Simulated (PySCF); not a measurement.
# C₄H₇NSi: core binding energies at several levels of theory

Aim: compute the core binding energies of C₄H₇NSi (`C=N[SiH2]C#CC`) at several levels, and see how far they spread and what each costs.

The runs use PySCF 2.14.0, with density-fitted response routines of our own; the level of theory stands in each step. All values are computed, except where a source is named. Atoms are numbered from 0 throughout.

**1. Starting geometry**

13 atoms, charge 0, multiplicity 1; geometry from: GFN2-xTB. The atoms were then displaced at random by about 0.01 Å, so the start is not that level's minimum.

Bonds of the start (Å): C0–N1 1.26, N1–Si2 1.72, Si2–C3 1.90, C3–C4 1.18, C4–C5 1.44, C0–H6 1.08, C0–H7 1.09, Si2–H8 1.46, Si2–H9 1.48, C5–H10 1.10, C5–H11 1.09, C5–H12 1.09.

**2. Optimising the geometry at PBE0-D3(BJ)/def2-SVP**

Job settings and geometry (Å):

```
{"job": {"xc": "PBE0", "basis": "def2-SVP", "d3": "d3bj", "grid": 1, "shake": 0.01, "kind": "geom"}, "charge": 0, "multiplicity": 1}
C     -2.519240    -0.567940    -0.856380
N     -2.526040     0.330250     0.020240
Si    -1.275390     1.056010     0.945130
C      0.484740     0.431010     0.612640
C      1.534790    -0.030300     0.342140
C      2.850190    -0.540670     0.054130
H     -1.646860    -1.069450    -1.240590
H     -3.473820    -0.826360    -1.312180
H     -1.341530     2.481000     0.618850
H     -1.633500     0.750130     2.344410
H      3.318970    -0.906170     0.979800
H      3.480420     0.238230    -0.373460
H      2.753100    -1.362610    -0.659420
```

On the command line:

```
OMP_NUM_THREADS=1 python probes_run.py task.json out
```

One launch serves the whole session: the jobs run in the order shown.

Log:

```text
step   0  E = -500.19117592  max force = 0.107373
step   1  E = -500.19976311  max force = 0.007621
step   2  E = -500.20004732  max force = 0.006528
step   3  E = -500.20017767  max force = 0.004698
step   4  E = -500.20027987  max force = 0.001280
step   5  E = -500.20029762  max force = 0.000630
step   6  E = -500.20030685  max force = 0.000335
optimisation converged
```

Wall time 36 s (1 thread of Arm Neoverse V2, shared host); peak memory 0.51 GiB.

Step by step:

| step | energy from step 0 (eV) | largest force component (eV/Å) |
| --- | --- | --- |
| 0 | 0.0000 | 5.5213 |
| 1 | -0.2337 | 0.3919 |
| 2 | -0.2414 | 0.3357 |
| 3 | -0.2450 | 0.2416 |
| 4 | -0.2477 | 0.0658 |
| 5 | -0.2482 | 0.0324 |
| 6 | -0.2485 | 0.0172 |

Close pairs (by a distance rule), those that changed most:

| bond | before (Å) | after (Å) | change (Å) |
| --- | --- | --- | --- |
| Si2–C3 | 1.897 | 1.833 | -0.065 |
| C3–C4 | 1.178 | 1.220 | +0.042 |
| N1–Si2 | 1.716 | 1.755 | +0.039 |
| C0–H6 | 1.077 | 1.112 | +0.035 |
| Si2–H8 | 1.463 | 1.489 | +0.026 |
| C0–H7 | 1.089 | 1.106 | +0.017 |
| Si2–H9 | 1.476 | 1.489 | +0.013 |
| C5–H11 | 1.089 | 1.101 | +0.012 |

The final coordinates are the input of the step that follows.

| at the end point | value |
| --- | --- |
| point group (found at 0.08 Å tolerance) | C1 |
| rotational constants (GHz, main isotopes) | 5.835, 1.389, 1.145 |
| dipole moment (D) | 3.05 |

**3. X-ray photoelectron lines: SCAN, X2C**

Job settings and geometry (Å):

```
{"job": {"kind": "xps"}, "charge": 0, "multiplicity": 1}
C     -2.398196    -0.524153    -0.811761
N     -2.564054     0.371732     0.061082
Si    -1.284965     1.110940     1.008707
C      0.370691     0.438729     0.602253
C      1.450311    -0.046492     0.304954
C      2.741450    -0.612988    -0.036480
H     -1.410914    -0.955518    -1.085998
H     -3.265494    -0.933757    -1.363299
H     -1.318096     2.575124     0.738559
H     -1.592320     0.861185     2.444372
H      3.246525    -1.008496     0.858555
H      3.397879     0.145875    -0.490127
H      2.632035    -1.439616    -0.755609
```

Method: delta-SCF UKS SCAN, pcX-2 on the ionised atom, pcseg-1 elsewhere, spin-free X2C.

Log:

```text
ground state, core basis on atom 0 (C), 154 functions
  cycle   1  E = -501.22878359  |g| = 5.53e-01
  cycle   2  E = -501.08626892  |g| = 9.06e-01
  cycle   3  E = -501.28594024  |g| = 2.95e-01
  cycle   4  E = -501.30830572  |g| = 5.38e-02
  cycle   5  E = -501.30839177  |g| = 5.36e-02
  cycle   6  E = -501.30912864  |g| = 9.82e-03
  cycle   7  E = -501.30915412  |g| = 2.85e-03
  cycle   8  E = -501.30915577  |g| = 1.02e-03
  cycle   9  E = -501.30915564  |g| = 2.48e-04
  E(ground) = -501.35079964 Eh
hole in C 1s of atom 0
  cycle   1  E = -490.00754185  |g| = 1.50e+00
  cycle   2  E = -487.65857243  |g| = 2.33e+00
  cycle   3  E = -489.32788572  |g| = 1.40e+00
  cycle   4  E = -490.48101648  |g| = 4.69e-01
  cycle   5  E = -490.50388813  |g| = 4.04e-01
  cycle   6  E = -490.57033096  |g| = 1.34e-01
  cycle   7  E = -490.58060808  |g| = 4.64e-02
  cycle   8  E = -490.58162656  |g| = 1.91e-02
  cycle   9  E = -490.58193063  |g| = 8.27e-03
  cycle  10  E = -490.58204618  |g| = 5.79e-03
  cycle  11  E = -490.58213844  |g| = 3.29e-03
  cycle  12  E = -490.58217547  |g| = 1.59e-03
  cycle  13  E = -490.58217896  |g| = 7.40e-04
  cycle  14  E = -490.58217977  |g| = 4.18e-04
  E(ion) = -490.62226289 Eh   <S^2> = 0.8346   hole on atom = 1.000   binding energy = 291.938 eV
ground state, core basis on atom 1 (N), 154 functions
  cycle   1  E = -501.32228764  |g| = 7.52e-02
  cycle   2  E = -501.32192215  |g| = 4.69e-02
  cycle   3  E = -501.32149374  |g| = 6.34e-02
  cycle   4  E = -501.32241697  |g| = 6.21e-03
  cycle   5  E = -501.32242516  |g| = 1.31e-03
  cycle   6  E = -501.32242679  |g| = 6.07e-04
  cycle   7  E = -501.32242794  |g| = 2.03e-04
  E(ground) = -501.36282778 Eh
hole in N 1s of atom 1
  cycle   1  E = -485.74534019  |g| = 1.86e+00
  cycle   2  E = -483.32480243  |g| = 2.51e+00
  cycle   3  E = -485.85628648  |g| = 9.68e-01
  cycle   4  E = -486.42192424  |g| = 3.01e-01
  cycle   5  E = -486.37931190  |g| = 4.02e-01
  cycle   6  E = -486.45924378  |g| = 1.12e-01
  cycle   7  E = -486.46570173  |g| = 1.97e-02
  cycle   8  E = -486.46590573  |g| = 8.51e-03
  cycle   9  E = -486.46595663  |g| = 3.66e-03
  cycle  10  E = -486.46596781  |g| = 1.74e-03
  cycle  11  E = -486.46597130  |g| = 8.79e-04
  cycle  12  E = -486.46597261  |g| = 3.55e-04
  E(ion) = -486.50517075 Eh   <S^2> = 0.7829   hole on atom = 1.000   binding energy = 404.297 eV
ground state, core basis on atom 2 (Si), 165 functions
  cycle   1  E = -501.40560511  |g| = 2.88e-01
  cycle   2  E = -501.40517143  |g| = 5.98e-02
  cycle   3  E = -501.40141581  |g| = 1.28e-01
  cycle   4  E = -501.40575053  |g| = 2.46e-02
  cycle   5  E = -501.40587597  |g| = 5.59e-03
  cycle   6  E = -501.40588351  |g| = 1.56e-03
  cycle   7  E = -501.40588244  |g| = 2.23e-04
  E(ground) = -501.40619352 Eh
hole in Si 1s of atom 2
  cycle   1  E = -432.46811066  |g| = 4.35e+00
  cycle   2  E = -432.08287699  |g| = 2.33e+00
  cycle   3  E = -432.19827126  |g| = 1.46e+00
  cycle   4  E = -433.23507348  |g| = 7.37e-01
  cycle   5  E = -433.49084010  |g| = 2.64e-01
  cycle   6  E = -433.52476354  |g| = 7.40e-02
  cycle   7  E = -433.52765313  |g| = 2.28e-02
  cycle   8  E = -433.52793333  |g| = 8.51e-03
  cycle   9  E = -433.52797424  |g| = 3.04e-03
  cycle  10  E = -433.52797854  |g| = 1.69e-03
  cycle  11  E = -433.52798091  |g| = 5.24e-04
  cycle  12  E = -433.52798196  |g| = 2.15e-04
  E(ion) = -433.53623915 Eh   <S^2> = 0.7524   hole on atom = 1.000   binding energy = 1846.836 eV
hole in Si 2p of atom 2
  cycle   1  E = -497.12873173  |g| = 1.24e+00
  cycle   2  E = -496.59785505  |g| = 1.36e+00
  cycle   3  E = -497.10949076  |g| = 7.71e-01
  cycle   4  E = -497.42109986  |g| = 2.66e-01
  cycle   5  E = -497.45199063  |g| = 9.36e-02
  cycle   6  E = -497.45623768  |g| = 3.27e-02
  cycle   7  E = -497.45676879  |g| = 1.56e-02
  cycle   8  E = -497.45687224  |g| = 5.13e-03
  cycle   9  E = -497.45688597  |g| = 1.09e-03
  cycle  10  E = -497.45688660  |g| = 4.55e-04
  E(ion) = -497.46817469 Eh   <S^2> = 0.7516   hole on atom = 1.003   binding energy = 107.159 eV
  2p3/2 = 106.929 eV   2p1/2 = 107.553 eV
ground state, core basis on atom 3 (C), 154 functions
  cycle   1  E = -501.31116626  |g| = 6.22e-02
  cycle   2  E = -501.31089868  |g| = 4.33e-02
  cycle   3  E = -501.31050516  |g| = 5.71e-02
  cycle   4  E = -501.31132620  |g| = 1.10e-02
  cycle   5  E = -501.31136163  |g| = 2.72e-03
  cycle   6  E = -501.31136470  |g| = 8.43e-04
  cycle   7  E = -501.31136503  |g| = 1.44e-04
  E(ground) = -501.35382505 Eh
hole in C 1s of atom 3
  cycle   1  E = -490.08398506  |g| = 1.51e+00
  cycle   2  E = -488.10468931  |g| = 2.25e+00
  cycle   3  E = -490.37114532  |g| = 7.37e-01
  cycle   4  E = -490.47633363  |g| = 6.25e-01
  cycle   5  E = -490.64360388  |g| = 2.23e-01
  cycle   6  E = -490.66701076  |g| = 6.19e-02
  cycle   7  E = -490.66929301  |g| = 2.04e-02
  cycle   8  E = -490.66955079  |g| = 1.68e-02
  cycle   9  E = -490.66978672  |g| = 7.01e-03
  cycle  10  E = -490.66990485  |g| = 4.82e-03
  cycle  11  E = -490.66994433  |g| = 2.30e-03
  cycle  12  E = -490.66995011  |g| = 6.44e-04
  cycle  13  E = -490.66995081  |g| = 1.81e-04
  E(ion) = -490.71102880 Eh   <S^2> = 0.8332   hole on atom = 1.000   binding energy = 289.605 eV
ground state, core basis on atom 4 (C), 154 functions
  cycle   1  E = -501.31078345  |g| = 6.39e-02
  cycle   2  E = -501.30906849  |g| = 8.62e-02
  cycle   3  E = -501.31027153  |g| = 5.31e-02
  cycle   4  E = -501.31101745  |g| = 6.44e-03
  cycle   5  E = -501.31102861  |g| = 1.67e-03
  cycle   6  E = -501.31102916  |g| = 4.97e-04
  E(ground) = -501.35381646 Eh
hole in C 1s of atom 4
  cycle   1  E = -490.05215599  |g| = 1.51e+00
  cycle   2  E = -486.22819737  |g| = 2.72e+00
  cycle   3  E = -490.12001971  |g| = 9.47e-01
  cycle   4  E = -490.35908153  |g| = 7.56e-01
  cycle   5  E = -490.60283164  |g| = 2.67e-01
  cycle   6  E = -490.63480165  |g| = 7.99e-02
  cycle   7  E = -490.63756310  |g| = 4.42e-02
  cycle   8  E = -490.63853467  |g| = 2.01e-02
  cycle   9  E = -490.63890027  |g| = 8.01e-03
  cycle  10  E = -490.63907603  |g| = 5.56e-03
  cycle  11  E = -490.63917052  |g| = 2.50e-03
  cycle  12  E = -490.63918131  |g| = 1.21e-03
  cycle  13  E = -490.63918263  |g| = 5.13e-04
  cycle  14  E = -490.63918254  |g| = 1.82e-04
  E(ion) = -490.68007178 Eh   <S^2> = 0.8612   hole on atom = 1.000   binding energy = 290.447 eV
ground state, core basis on atom 5 (C), 154 functions
  cycle   1  E = -501.30682741  |g| = 5.92e-02
  cycle   2  E = -501.30633140  |g| = 4.82e-02
  cycle   3  E = -501.30600774  |g| = 5.87e-02
  cycle   4  E = -501.30691551  |g| = 1.15e-02
  cycle   5  E = -501.30694947  |g| = 8.58e-04
  cycle   6  E = -501.30694913  |g| = 3.37e-04
  E(ground) = -501.34852272 Eh
hole in C 1s of atom 5
  cycle   1  E = -490.02795411  |g| = 1.50e+00
  cycle   2  E = -486.77041661  |g| = 2.54e+00
  cycle   3  E = -489.74845326  |g| = 1.16e+00
  cycle   4  E = -490.45682335  |g| = 5.02e-01
  cycle   5  E = -490.55783483  |g| = 2.12e-01
  cycle   6  E = -490.57748292  |g| = 1.10e-01
  cycle   7  E = -490.58253213  |g| = 5.55e-02
  cycle   8  E = -490.58401043  |g| = 1.20e-02
  cycle   9  E = -490.58410137  |g| = 3.24e-03
  cycle  10  E = -490.58411666  |g| = 1.99e-03
  cycle  11  E = -490.58412734  |g| = 1.36e-03
  cycle  12  E = -490.58413338  |g| = 8.86e-04
  cycle  13  E = -490.58413749  |g| = 5.03e-04
  cycle  14  E = -490.58413870  |g| = 2.05e-04
  E(ion) = -490.62468829 Eh   <S^2> = 0.7710   hole on atom = 1.000   binding energy = 291.810 eV
```

Wall time 45 s (1 thread of Arm Neoverse V2, shared host); peak memory 0.61 GiB.

The holes in one table. −ε is the ground-state orbital energy:

| hole | stands for | environment | ΔSCF (eV; 2p as the shell's mean) | −ε (eV) | ⟨S²⟩ |
| --- | --- | --- | --- | --- | --- |
| C1s on C0 | C0 | C=N carbon | 291.94 | 275.2 | 0.835 |
| N1s on N1 | N1 | imine nitrogen | 404.30 | 385.7 | 0.783 |
| Si1s on Si2 | Si2 | silicon bonded to C, N, 2 H | 1846.84 | 1793.7 | 0.752 |
| Si2p on Si2 | Si2 | silicon bonded to C, N, 2 H | 107.14 | 96.4 | 0.752 |
| C1s on C3 | C3 | alkyne carbon | 289.61 | 273.1 | 0.833 |
| C1s on C4 | C4 | alkyne carbon | 290.45 (doubtful) | 274.0 | 0.861 |
| C1s on C5 | C5 | propargylic methyl carbon | 291.81 | 274.6 | 0.771 |

Doubtful: the ion did not converge, its hole moved, or its ⟨S²⟩ is well above 0.75.

With the spin-orbit splitting: Si2 2p3/2 106.93, 2p1/2 107.55 eV. The table gives each 2p level as the mean over the whole 2p shell (two parts 2p3/2, one part 2p1/2), which differs a little from the single hole in the log.

**4. X-ray photoelectron lines: B3LYP, X2C**

The job, as its differences from that of step 3:

```diff
@@ -1,2 +1,2 @@
-{"job": {"kind": "xps"}, "charge": 0, "multiplicity": 1}
+{"job": {"kind": "xps", "xc": "B3LYP"}, "charge": 0, "multiplicity": 1}
 C     -2.398196    -0.524153    -0.811761
```

Level: delta-SCF UKS B3LYP, pcX-2 on the ionised atom, pcseg-1 elsewhere, spin-free X2C.

Log:

```text
ground state, core basis on atom 0 (C), 154 functions
  cycle   1  E = -501.40001499  |g| = 4.77e-01
  cycle   2  E = -501.31641057  |g| = 7.59e-01
  cycle   3  E = -501.45023095  |g| = 1.86e-01
  cycle   4  E = -501.45868585  |g| = 4.21e-02
  cycle   5  E = -501.45893398  |g| = 3.20e-02
  cycle   6  E = -501.45917800  |g| = 4.30e-03
  cycle   7  E = -501.45918373  |g| = 9.29e-04
  cycle   8  E = -501.45918275  |g| = 2.16e-04
  E(ground) = -501.45886387 Eh
hole in C 1s of atom 0
  cycle   1  E = -490.16144859  |g| = 1.50e+00
  cycle   2  E = -488.17056816  |g| = 2.20e+00
  cycle   3  E = -490.22324859  |g| = 9.12e-01
  cycle   4  E = -490.62516455  |g| = 4.73e-01
  cycle   5  E = -490.70039805  |g| = 2.28e-01
  cycle   6  E = -490.72059252  |g| = 7.88e-02
  cycle   7  E = -490.72352186  |g| = 3.06e-02
  cycle   8  E = -490.72396832  |g| = 1.01e-02
  cycle   9  E = -490.72405357  |g| = 3.33e-03
  cycle  10  E = -490.72407541  |g| = 1.95e-03
  cycle  11  E = -490.72408690  |g| = 1.00e-03
  cycle  12  E = -490.72409087  |g| = 4.97e-04
  E(ion) = -490.72379571 Eh   <S^2> = 0.7806   hole on atom = 1.000   binding energy = 292.116 eV
ground state, core basis on atom 1 (N), 154 functions
  cycle   1  E = -501.47055536  |g| = 5.64e-02
  cycle   2  E = -501.47006708  |g| = 5.41e-02
  cycle   3  E = -501.47042965  |g| = 3.55e-02
  cycle   4  E = -501.47069886  |g| = 4.46e-03
  cycle   5  E = -501.47070327  |g| = 1.57e-03
  cycle   6  E = -501.47070423  |g| = 1.99e-04
  E(ground) = -501.47058043 Eh
hole in N 1s of atom 1
  cycle   1  E = -485.90323201  |g| = 1.87e+00
  cycle   2  E = -483.73079014  |g| = 2.45e+00
  cycle   3  E = -486.24858759  |g| = 7.56e-01
  cycle   4  E = -486.57732673  |g| = 2.90e-01
  cycle   5  E = -486.59107731  |g| = 2.18e-01
  cycle   6  E = -486.60999592  |g| = 9.70e-02
  cycle   7  E = -486.61462430  |g| = 1.13e-02
  cycle   8  E = -486.61469404  |g| = 4.69e-03
  cycle   9  E = -486.61471302  |g| = 1.63e-03
  cycle  10  E = -486.61471746  |g| = 8.73e-04
  cycle  11  E = -486.61471915  |g| = 4.35e-04
  E(ion) = -486.61458728 Eh   <S^2> = 0.7678   hole on atom = 1.000   binding energy = 404.252 eV
ground state, core basis on atom 2 (Si), 165 functions
  cycle   1  E = -501.52784523  |g| = 1.67e-01
  cycle   2  E = -501.52762854  |g| = 5.80e-02
  cycle   3  E = -501.52688300  |g| = 7.46e-02
  cycle   4  E = -501.52812167  |g| = 1.95e-02
  cycle   5  E = -501.52819996  |g| = 5.28e-03
  cycle   6  E = -501.52820639  |g| = 1.07e-03
  cycle   7  E = -501.52820699  |g| = 1.29e-04
  E(ground) = -501.52794202 Eh
hole in Si 1s of atom 2
  cycle   1  E = -432.62789730  |g| = 4.39e+00
  cycle   2  E = -432.64049456  |g| = 2.15e+00
  cycle   3  E = -432.95243179  |g| = 1.15e+00
  cycle   4  E = -433.50510471  |g| = 6.16e-01
  cycle   5  E = -433.68896312  |g| = 1.81e-01
  cycle   6  E = -433.70464753  |g| = 4.10e-02
  cycle   7  E = -433.70548327  |g| = 1.32e-02
  cycle   8  E = -433.70554909  |g| = 6.96e-03
  cycle   9  E = -433.70557083  |g| = 1.12e-03
  cycle  10  E = -433.70557192  |g| = 3.95e-04
  E(ion) = -433.70532531 Eh   <S^2> = 0.7518   hole on atom = 1.000   binding energy = 1845.547 eV
hole in Si 2p of atom 2
  cycle   1  E = -497.25821278  |g| = 1.23e+00
  cycle   2  E = -497.00771584  |g| = 1.19e+00
  cycle   3  E = -497.40215334  |g| = 5.85e-01
  cycle   4  E = -497.57175990  |g| = 1.88e-01
  cycle   5  E = -497.58712355  |g| = 6.24e-02
  cycle   6  E = -497.58901266  |g| = 1.79e-02
  cycle   7  E = -497.58916474  |g| = 7.07e-03
  cycle   8  E = -497.58918612  |g| = 1.04e-03
  cycle   9  E = -497.58918715  |g| = 3.61e-04
  E(ion) = -497.58893923 Eh   <S^2> = 0.7518   hole on atom = 1.002   binding energy = 107.186 eV
  2p3/2 = 106.956 eV   2p1/2 = 107.575 eV
ground state, core basis on atom 3 (C), 154 functions
  cycle   1  E = -501.46066274  |g| = 4.76e-02
  cycle   2  E = -501.46024919  |g| = 4.76e-02
  cycle   3  E = -501.46053592  |g| = 3.47e-02
  cycle   4  E = -501.46082397  |g| = 6.59e-03
  cycle   5  E = -501.46083664  |g| = 2.06e-03
  cycle   6  E = -501.46083691  |g| = 4.02e-04
  E(ground) = -501.46051394 Eh
hole in C 1s of atom 3
  cycle   1  E = -490.23722265  |g| = 1.52e+00
  cycle   2  E = -489.09041365  |g| = 2.05e+00
  cycle   3  E = -490.66850887  |g| = 5.53e-01
  cycle   4  E = -490.75203276  |g| = 3.58e-01
  cycle   5  E = -490.80684740  |g| = 1.07e-01
  cycle   6  E = -490.81153891  |g| = 4.06e-02
  cycle   7  E = -490.81238633  |g| = 1.14e-02
  cycle   8  E = -490.81247164  |g| = 4.21e-03
  cycle   9  E = -490.81250976  |g| = 2.05e-03
  cycle  10  E = -490.81252536  |g| = 1.30e-03
  cycle  11  E = -490.81252727  |g| = 3.72e-04
  E(ion) = -490.81220459 Eh   <S^2> = 0.7789   hole on atom = 1.000   binding energy = 289.755 eV
ground state, core basis on atom 4 (C), 154 functions
  cycle   1  E = -501.46041606  |g| = 4.90e-02
  cycle   2  E = -501.45952601  |g| = 6.55e-02
  cycle   3  E = -501.46038399  |g| = 2.89e-02
  cycle   4  E = -501.46059410  |g| = 3.82e-03
  cycle   5  E = -501.46059797  |g| = 1.01e-03
  cycle   6  E = -501.46059891  |g| = 1.74e-04
  E(ground) = -501.46036512 Eh
hole in C 1s of atom 4
  cycle   1  E = -490.20479538  |g| = 1.52e+00
  cycle   2  E = -487.56110785  |g| = 2.48e+00
  cycle   3  E = -490.44917966  |g| = 7.84e-01
  cycle   4  E = -490.63149153  |g| = 5.67e-01
  cycle   5  E = -490.76307944  |g| = 1.91e-01
  cycle   6  E = -490.77852674  |g| = 4.67e-02
  cycle   7  E = -490.77954849  |g| = 2.13e-02
  cycle   8  E = -490.77977095  |g| = 8.48e-03
  cycle   9  E = -490.77983675  |g| = 3.09e-03
  cycle  10  E = -490.77986529  |g| = 1.79e-03
  cycle  11  E = -490.77987653  |g| = 6.50e-04
  cycle  12  E = -490.77987721  |g| = 1.81e-04
  E(ion) = -490.77962498 Eh   <S^2> = 0.7877   hole on atom = 1.000   binding energy = 290.638 eV
ground state, core basis on atom 5 (C), 154 functions
  cycle   1  E = -501.45633094  |g| = 4.24e-02
  cycle   2  E = -501.45631046  |g| = 1.66e-02
  cycle   3  E = -501.45629182  |g| = 1.84e-02
  cycle   4  E = -501.45635976  |g| = 7.27e-03
  cycle   5  E = -501.45637272  |g| = 3.02e-04
  E(ground) = -501.45610639 Eh
hole in C 1s of atom 5
  cycle   1  E = -490.18164768  |g| = 1.51e+00
  cycle   2  E = -488.02821105  |g| = 2.38e+00
  cycle   3  E = -490.27074898  |g| = 9.03e-01
  cycle   4  E = -490.61050458  |g| = 5.01e-01
  cycle   5  E = -490.72046863  |g| = 1.31e-01
  cycle   6  E = -490.72751944  |g| = 6.76e-02
  cycle   7  E = -490.72945062  |g| = 2.85e-02
  cycle   8  E = -490.72981487  |g| = 5.40e-03
  cycle   9  E = -490.72983308  |g| = 1.15e-03
  cycle  10  E = -490.72983407  |g| = 5.62e-04
  cycle  11  E = -490.72983551  |g| = 2.58e-04
  E(ion) = -490.72955251 Eh   <S^2> = 0.7593   hole on atom = 1.000   binding energy = 291.884 eV
```

Run time: 50 s. Hardware: 1 thread of Arm Neoverse V2, shared host; peak memory 0.71 GiB.

The holes in one table. −ε is the ground-state orbital energy:

| hole | stands for | environment | ΔSCF (eV; 2p as the shell's mean) | −ε (eV) | ⟨S²⟩ |
| --- | --- | --- | --- | --- | --- |
| C1s on C0 | C0 | C=N carbon | 292.12 | 278.5 | 0.781 |
| N1s on N1 | N1 | imine nitrogen | 404.25 | 389.5 | 0.768 |
| Si1s on Si2 | Si2 | silicon bonded to C, N, 2 H | 1845.55 | 1803.2 | 0.752 |
| Si2p on Si2 | Si2 | silicon bonded to C, N, 2 H | 107.16 | 99.1 | 0.752 |
| C1s on C3 | C3 | alkyne carbon | 289.76 | 276.5 | 0.779 |
| C1s on C4 | C4 | alkyne carbon | 290.64 | 277.4 | 0.788 |
| C1s on C5 | C5 | propargylic methyl carbon | 291.88 | 277.9 | 0.759 |

With the spin-orbit splitting: Si2 2p3/2 106.96, 2p1/2 107.58 eV. The table gives each 2p level as the mean over the whole 2p shell (two parts 2p3/2, one part 2p1/2), which differs a little from the single hole in the log.

[end of part 1 of 4]
